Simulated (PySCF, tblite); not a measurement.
**C5H8GeN2O2: geometry, infrared bands and NMR shifts**

Wanted: the infrared bands and NMR shifts of C5H8GeN2O2 (`C[N]([GeH3])/C(=C\C#N)C(=O)O`), by calculation.

Computed with tblite 0.8.0 and PySCF 2.14.0, with density-fitted response routines of our own, on a single molecule in the gas phase. Atoms count from 0, in the outputs and in this text.

## 1. The starting structure

18 atoms, charge 0, multiplicity 1; geometry from: force field or distance geometry start.

Bonds of the start (Å): C0–N1 1.43, N1–Ge2 1.89, N1–C3 1.43, C3–C4 1.33, C4–C5 1.42, C5–N6 1.17, C3–C7 1.47, C7–O8 1.27, C7–O9 1.37, C0–H10 1.12, C0–H11 1.11, C0–H12 1.11, Ge2–H13 1.54, Ge2–H14 1.53, Ge2–H15 1.57, C4–H16 1.10, O9–H17 1.02.

## 2. Relaxing the molecule with GFN2-xTB

The job: settings as JSON, then the geometry in Å.

```
{"job": {"kind": "relax", "xc": "GFN2-xTB", "basis": "xTB"}, "charge": 0, "multiplicity": 1}
C     -1.207900     0.716800    -1.792400
N     -0.657500    -0.003000    -0.679900
Ge    -1.713000    -1.160600     0.375100
C      0.713700     0.098300    -0.292400
C      1.221900     1.164400     0.310800
C      0.396800     2.288000     0.573200
N     -0.284500     3.212300     0.806700
C      1.608900    -1.043700    -0.542300
O      1.075200    -2.046300    -1.104300
O      2.939700    -1.051000    -0.205100
H     -2.327500     0.657400    -1.823300
H     -0.821100     0.369000    -2.774000
H     -0.971400     1.789900    -1.651700
H     -3.165400    -1.231100    -0.142700
H     -0.995900    -2.507800     0.377900
H     -1.619600    -0.603700     1.838100
H      2.282000     1.224500     0.596500
H      3.516900    -1.867000    -0.411400
```

The run is started by

```sh
OMP_NUM_THREADS=1 python probes_run.py task.json out
```

The driver reads the jobs from task.json and runs them one after another.

Log:

```text
step      E/eV     max force
  0    -832.79660    4.781
  1    -832.85802    7.934
  2    -833.12412    4.206
  3    -833.17526    3.787
  4    -833.31955    1.096
  5    -833.40145    1.166
  6    -833.47112    1.131
  7    -833.50556    0.425
  8    -833.51612    0.260
  9    -833.53368    0.551
 10    -833.54189    0.454
 11    -833.54831    0.163
 12    -833.55342    0.237
 13    -833.56058    0.469
 14    -833.56858    0.471
 15    -833.57561    0.268
 16    -833.58116    0.193
 17    -833.58646    0.303
 18    -833.59219    0.364
 19    -833.59824    0.289
 20    -833.60440    0.174
 21    -833.61166    0.331
 22    -833.62222    0.483
 23    -833.63778    0.452
 24    -833.65521    0.318
 25    -833.67045    0.324
 26    -833.68303    0.367
 27    -833.69351    0.292
 28    -833.70458    0.250
 29    -833.71748    0.243
 30    -833.72808    0.518
 31    -833.73807    0.730
 32    -833.75275    0.309
 33    -833.77426    0.592
 34    -833.79057    0.725
 35    -833.81382    0.772
 36    -833.83376    0.371
 37    -833.82115    1.719
 38    -833.86525    0.394
 39    -833.88165    0.375
 40    -833.93216    0.741
 41    -833.95088    0.316
 42    -833.97254    0.282
 43    -833.99247    0.277
 44    -834.00505    0.243
 45    -834.01770    0.382
 46    -834.03242    0.345
 47    -834.05268    0.289
 48    -834.07283    0.379
 49    -834.09866    0.456
 50    -834.12686    0.515
 51    -834.15173    0.580
 52    -834.16718    0.442
 53    -834.17572    0.870
 54    -834.18457    0.346
 55    -834.19248    0.217
 56    -834.19630    0.282
 57    -834.20134    0.210
 58    -834.20647    0.144
 59    -834.21127    0.142
 60    -834.21506    0.133
 61    -834.21876    0.207
 62    -834.22326    0.196
 63    -834.22862    0.267
 64    -834.23369    0.321
 65    -834.23819    0.308
 66    -834.24317    0.215
 67    -834.24824    0.132
 68    -834.25212    0.116
 69    -834.25497    0.186
 70    -834.25755    0.198
 71    -834.26066    0.198
 72    -834.26477    0.176
 73    -834.26721    0.145
 74    -834.26899    0.106
 75    -834.27068    0.105
 76    -834.27265    0.093
 77    -834.27454    0.095
 78    -834.27615    0.165
 79    -834.27758    0.121
 80    -834.27925    0.132
 81    -834.28107    0.114
 82    -834.28340    0.175
 83    -834.28594    0.187
 84    -834.28881    0.211
 85    -834.29120    0.111
 86    -834.29354    0.101
 87    -834.29570    0.114
 88    -834.29787    0.086
 89    -834.30004    0.230
 90    -834.30101    0.131
 91    -834.30290    0.125
 92    -834.30407    0.133
 93    -834.30539    0.096
 94    -834.30638    0.084
 95    -834.30762    0.152
 96    -834.30858    0.152
 97    -834.30950    0.113
 98    -834.31039    0.084
 99    -834.31126    0.109
100    -834.31210    0.134
101    -834.31278    0.098
102    -834.31327    0.059
103    -834.31366    0.052
104    -834.31404    0.090
105    -834.31445    0.080
106    -834.31502    0.080
107    -834.31574    0.089
108    -834.31637    0.083
109    -834.31681    0.075
110    -834.31709    0.076
111    -834.31732    0.043
112    -834.31758    0.044
113    -834.31787    0.048
114    -834.31815    0.045
115    -834.31837    0.039
116    -834.31853    0.033
117    -834.31865    0.027
118    -834.31873    0.030
119    -834.31880    0.024
120    -834.31889    0.021
121    -834.31898    0.024
122    -834.31908    0.022
123    -834.31914    0.015
124    -834.31918    0.014
125    -834.31920    0.011
126    -834.31923    0.011
127    -834.31926    0.015
128    -834.31930    0.019
129    -834.31935    0.021
130    -834.31938    0.020
131    -834.31940    0.014
132    -834.31943    0.012
133    -834.31946    0.017
134    -834.31948    0.017
135    -834.31951    0.015
136    -834.31955    0.013
137    -834.31958    0.014
138    -834.31961    0.011
139    -834.31963    0.010
140    -834.31966    0.014
141    -834.31969    0.018
142    -834.31975    0.019
143    -834.31982    0.019
144    -834.31989    0.018
145    -834.31996    0.026
146    -834.32004    0.035
147    -834.32012    0.035
148    -834.32022    0.033
149    -834.32033    0.033
150    -834.32043    0.027
151    -834.32051    0.018
152    -834.32056    0.013
153    -834.32059    0.009
```

Along the way: (not every step is listed)

| step | energy from step 0 (eV) | largest force (eV/Å) |
| --- | --- | --- |
| 0 | 0.0000 | 4.7808 |
| 1 | -0.0614 | 7.9335 |
| 2 | -0.3275 | 4.2058 |
| 3 | -0.3787 | 3.7873 |
| 4 | -0.5230 | 1.0959 |
| 5 | -0.6048 | 1.1660 |
| 6 | -0.6745 | 1.1312 |
| 7 | -0.7090 | 0.4250 |
| 8 | -0.7195 | 0.2603 |
| 22 | -0.8256 | 0.4829 |
| 36 | -1.0372 | 0.3709 |
| 50 | -1.3303 | 0.5151 |
| 64 | -1.4371 | 0.3210 |
| 78 | -1.4796 | 0.1652 |
| 92 | -1.5075 | 0.1334 |
| 106 | -1.5184 | 0.0803 |
| 120 | -1.5223 | 0.0212 |
| 134 | -1.5229 | 0.0175 |
| 148 | -1.5236 | 0.0331 |
| 149 | -1.5237 | 0.0327 |
| 150 | -1.5238 | 0.0273 |
| 151 | -1.5239 | 0.0180 |
| 152 | -1.5240 | 0.0134 |
| 153 | -1.5240 | 0.0092 |

Distances of close pairs at the start and the end, largest changes first:

| bond | before (Å) | after (Å) | change (Å) |
| --- | --- | --- | --- |
| N1–C3 | 1.428 | 1.353 | -0.076 |
| Ge2–H15 | 1.568 | 1.494 | -0.074 |
| C7–O8 | 1.267 | 1.215 | -0.052 |
| O9–H17 | 1.021 | 0.971 | -0.049 |
| C7–O9 | 1.373 | 1.326 | -0.047 |
| C3–C4 | 1.326 | 1.367 | +0.040 |
| C0–H10 | 1.122 | 1.088 | -0.033 |
| Ge2–H14 | 1.526 | 1.494 | -0.032 |

The next job starts from the end point, and lists it.

## 3. Vibrational analysis with GFN2-xTB

The job: settings as JSON, then the geometry in Å.

```
{"job": {"kind": "ir", "xc": "GFN2-xTB", "basis": "xTB"}, "charge": 0, "multiplicity": 1}
C     -1.462678     1.056614    -0.864656
N     -0.664198    -0.078961    -0.462196
Ge    -1.496295    -1.757514    -0.230287
C      0.658050     0.139225    -0.277207
C      1.362022     1.303162    -0.407774
C      0.904765     2.570242    -0.761704
N      0.627071     3.651991    -1.043853
C      1.411333    -1.064219     0.116509
O      0.879180    -2.147805     0.257236
O      2.713383    -0.905487     0.312043
H     -2.498621     0.743485    -0.978852
H     -1.108840     1.461213    -1.815893
H     -1.415257     1.851551    -0.116779
H     -2.914243    -1.332835    -0.559861
H     -1.070243    -2.768246    -1.244653
H     -1.478636    -2.231278     1.186486
H      2.425496     1.266519    -0.213941
H      3.118951    -1.751341     0.564207
```

Log:

```text
mode    cm-1     km/mol
  1      38.8      1.90
  2      55.4      1.90
  3     122.4      2.89
  4     140.9      5.49
  5     178.4     29.36
  6     187.6     10.59
  7     235.6      0.17
  8     259.7     15.26
  9     309.8      2.97
 10     310.3      0.62
 11     331.3      5.39
 12     408.4      1.56
 13     436.5     35.58
 14     472.3      2.84
 15     513.3      0.64
 16     530.5     20.50
 17     545.9    108.35
 18     629.7    143.97
 19     631.6    107.28
 20     671.2     68.81
 21     716.7    117.40
 22     755.7      1.68
 23     764.2    244.48
 24     847.2    229.70
 25     890.3    139.22
 26     895.3     25.90
 27    1050.5     49.58
 28    1072.8     35.18
 29    1095.8      0.93
 30    1140.2    210.63
 31    1173.0     28.43
 32    1201.3     59.39
 33    1296.8    272.55
 34    1391.9     69.36
 35    1420.6      1.23
 36    1464.1      7.66
 37    1485.0      3.55
 38    1601.2    147.03
 39    1710.5    661.99
 40    1896.8    254.41
 41    2008.4    287.14
 42    2059.8    429.73
 43    2328.3    278.36
 44    2961.1     22.47
 45    2978.1     14.34
 46    3017.4     10.98
 47    3071.5      0.25
 48    3427.9     67.63
```

The strongest bands and the atoms that carry them (share of the mass-weighted mode):

| cm⁻¹ | km/mol | atoms |
| --- | --- | --- |
| 764 | 244.5 | H14 40 %, H15 40 %, H13 17 % |
| 847 | 229.7 | H13 45 %, H14 27 %, H15 25 % |
| 1297 | 272.6 | C7 58 %, H17 14 %, O9 10 % |
| 1710 | 662.0 | C7 60 %, O8 33 % |
| 1897 | 254.4 | H13 89 % |
| 2008 | 287.1 | H14 45 %, H15 45 % |
| 2060 | 429.7 | H15 49 %, H14 49 % |
| 2328 | 278.4 | C5 61 %, N6 38 % |

## 4. NMR shieldings: PBE0/pcSseg-1

Settings changed since step 3:

```diff
@@ -1,2 +1,2 @@
-{"job": {"kind": "ir", "xc": "GFN2-xTB", "basis": "xTB"}, "charge": 0, "multiplicity": 1}
+{"job": {"kind": "nmr", "xc": "PBE0", "basis": "pcSseg-1"}, "charge": 0, "multiplicity": 1}
 C     -1.462678     1.056614    -0.864656
```

Method: GIAO PBE0/pcSseg-1 NMR shielding, non-relativistic, gas phase.

Log:

```text
coarse grid: 73696 points
cycle   1  E = -2531.0135361987  dE =  1.160e+00  |g| = 1.283e+00  |ddm| = 4.240e+00
cycle   2  E = -2530.4853496479  dE =  5.282e-01  |g| = 2.049e+00  |ddm| = 2.493e+00
cycle   3  E = -2531.1910471795  dE = -7.057e-01  |g| = 4.998e-01  |ddm| = 1.984e+00
cycle   4  E = -2531.2363310719  dE = -4.528e-02  |g| = 1.335e-01  |ddm| = 4.382e-01
cycle   5  E = -2531.2388990188  dE = -2.568e-03  |g| = 6.566e-02  |ddm| = 1.341e-01
cycle   6  E = -2531.2396826608  dE = -7.836e-04  |g| = 1.614e-02  |ddm| = 5.246e-02
cycle   7  E = -2531.2397290109  dE = -4.635e-05  |g| = 5.807e-03  |ddm| = 1.427e-02
cycle   8  E = -2531.2397348670  dE = -5.856e-06  |g| = 9.057e-04  |ddm| = 4.385e-03
final grid: 156456 points
cycle   9  E = -2531.2397928755  dE =  9.536e-08  |g| = 1.291e-03  |ddm| = 3.189e-03
cycle  10  E = -2531.2397918683  dE =  1.007e-06  |g| = 2.499e-03  |ddm| = 3.125e-03
cycle  11  E = -2531.2397932000  dE = -1.332e-06  |g| = 4.112e-04  |ddm| = 2.200e-03
cycle  12  E = -2531.2397932338  dE = -3.383e-08  |g| = 6.565e-05  |ddm| = 3.076e-04
cycle  13  E = -2531.2397932347  dE = -8.595e-10  |g| = 1.916e-05  |ddm| = 6.111e-05
converged SCF energy = -2531.2397932347

GIAO shielding tensors (ppm)
atom      isotropic    diamagn.    paramagn.     s11        s22        s33       span
  0 C      143.139     246.156    -103.016    127.545    128.042    173.831     46.286
  1 N      159.019     336.689    -177.670     78.776    189.956    208.324    129.548
  2 Ge    1422.463    2754.817   -1332.354   1268.955   1362.024   1636.409    367.453
  3 C       37.435     250.669    -213.234    -74.031     56.577    129.760    203.790
  4 C      109.065     251.988    -142.922     38.611    121.979    166.606    127.996
  5 C       61.523     257.929    -196.406    -55.224    -48.725    288.519    343.744
  6 N      -58.894     340.146    -399.040   -217.790   -170.299    211.408    429.198
  7 C       11.602     251.375    -239.773    -80.112     37.870     77.047    157.159
  8 O      -73.544     407.049    -480.593   -291.596   -215.202    286.166    577.763
  9 O      140.594     389.612    -249.018     -1.124    182.300    240.605    241.729
 10 H       28.390      31.059      -2.669     22.923     29.317     32.929     10.005
 11 H       27.729      30.757      -3.028     23.044     26.238     33.904     10.860
 12 H       27.665      31.694      -4.029     22.871     26.276     33.849     10.977
 13 H       27.300      30.084      -2.784     20.010     24.362     37.529     17.519
 14 H       26.413      29.174      -2.761     19.733     22.378     37.129     17.397
 15 H       26.423      29.575      -3.152     19.727     22.420     37.121     17.394
 16 H       26.098      29.153      -3.054     20.393     28.039     29.863      9.470
 17 H       25.179      29.225      -4.047     20.836     21.004     33.696     12.859
```

Run time: 3.2 min. Hardware: 1 thread of Intel Xeon at 2.50GHz, shared host; peak memory 0.97 GiB.

Shifts follow as δ = σ(reference) − σ, with reference shieldings (ppm) from runs at the same level and on the same kind of geometry: 1H TMS 31.72, 13C TMS 186.9, 15N NH3 267.7, 17O H2O 336.1, 73Ge GeMe4 1331. The references are single molecules in the gas phase, so shifts against H2O, NH3, PH3, H3PO4 or CFCl3 are not on the usual liquid scales and can be off by tens of ppm. Atoms listed in one row are averaged.

| atoms | environment | σ (ppm) | δ (ppm) |
| --- | --- | --- | --- |
| C7 | carboxylic acid carbon | 11.6 | 175.3 |
| C3 | alkene carbon bearing nitrogen | 37.4 | 149.5 |
| C5 | nitrile carbon | 61.5 | 125.4 |
| C4 | β carbon of a C=C–C=O unit | 109.1 | 77.9 |
| C0 | methyl carbon bonded to N | 143.1 | 43.8 |
| H17 | hydrogen on an acid hydroxyl oxygen | 25.18 | 6.54 |
| H16 | hydrogen on a β carbon of a C=C–C=O unit | 26.10 | 5.62 |
| H13, H14, H15 | hydrogen on a germanium bonded to N | 26.71 | 5.00 |
| H10, H11, H12 | hydrogen on a methyl carbon bonded to N | 27.93 | 3.79 |
| N6 | nitrile nitrogen | -58.9 | 326.6 |
| N1 | enamine nitrogen | 159.0 | 108.7 |
| Ge2 | germanium bonded to N, 3 H | 1422 | -92 |
| O8 | carbonyl oxygen | -73.5 | 409.6 |
| O9 | acid hydroxyl oxygen | 140.6 | 195.5 |

The run also stored atomic charges by several schemes (e):

| atoms | Mulliken | IAO | Hirshfeld | ESP fit |
| --- | --- | --- | --- | --- |
| C0 | -0.06 | -0.31 | -0.07 | -0.40 |
| N1 | -0.93 | -0.36 | -0.12 | -0.18 |
| Ge2 | 0.52 | 0.64 | 0.34 | 0.37 |
| C3 | 0.17 | 0.09 | 0.05 | 0.24 |
| C4 | -0.10 | -0.30 | -0.09 | -0.72 |
| C5 | 0.08 | 0.13 | 0.07 | 0.60 |
| N6 | -0.26 | -0.27 | -0.24 | -0.55 |
| C7 | 0.59 | 0.53 | 0.22 | 0.65 |
| O8 | -0.46 | -0.45 | -0.21 | -0.51 |
| O9 | -0.35 | -0.45 | -0.14 | -0.57 |

Mayer bond orders: C0–N1 0.94, N1–Ge2 0.65, N1–C3 1.13, C3–C4 1.52, C4–C5 1.09, C5–N6 2.97, C3–C7 1.00, C7–O8 1.77, C7–O9 1.18.

## 5. Results

| quantity | value |
| --- | --- |
| strongest single infrared mode (GFN2-xTB) | 1710 cm⁻¹, 662 km/mol |
| zero-point energy (GFN2-xTB) | 75.4 kcal/mol |
| 13C shifts against TMS (PBE0/pcSseg-1) | 175.3, 149.5, 125.4, 77.9, 43.8 ppm |
| 1H shifts against TMS (PBE0/pcSseg-1, means over atoms taken as alike) | 6.54, 5.62, 5.00, 3.79 ppm |
| 15N shifts against NH3 (PBE0/pcSseg-1) | 326.6, 108.7 ppm |
| 73Ge shifts against GeMe4 (PBE0/pcSseg-1) | -92 ppm |
| 17O shifts against H2O (PBE0/pcSseg-1) | 409.6, 195.5 ppm |

What this shows: Over 153 steps the energy fell by 1.524 eV; of the close pairs, N1–C3 changed most, 1.428 to 1.353 Å. All 48 modes are real, so the xTB geometry is a minimum. The strongest single mode, at 1710 cm⁻¹, moves mainly C7 and O8. GFN2-xTB is a fitted tight-binding method: band positions and strengths are rough. Its intensities can rank the bands wrongly. At PBE0/pcSseg-1: The widest tensor belongs to O8: span 578 ppm, with a paramagnetic part of -481 ppm. Spin-orbit coupling is left out, which matters for shieldings and couplings at and beside the heavy atoms.
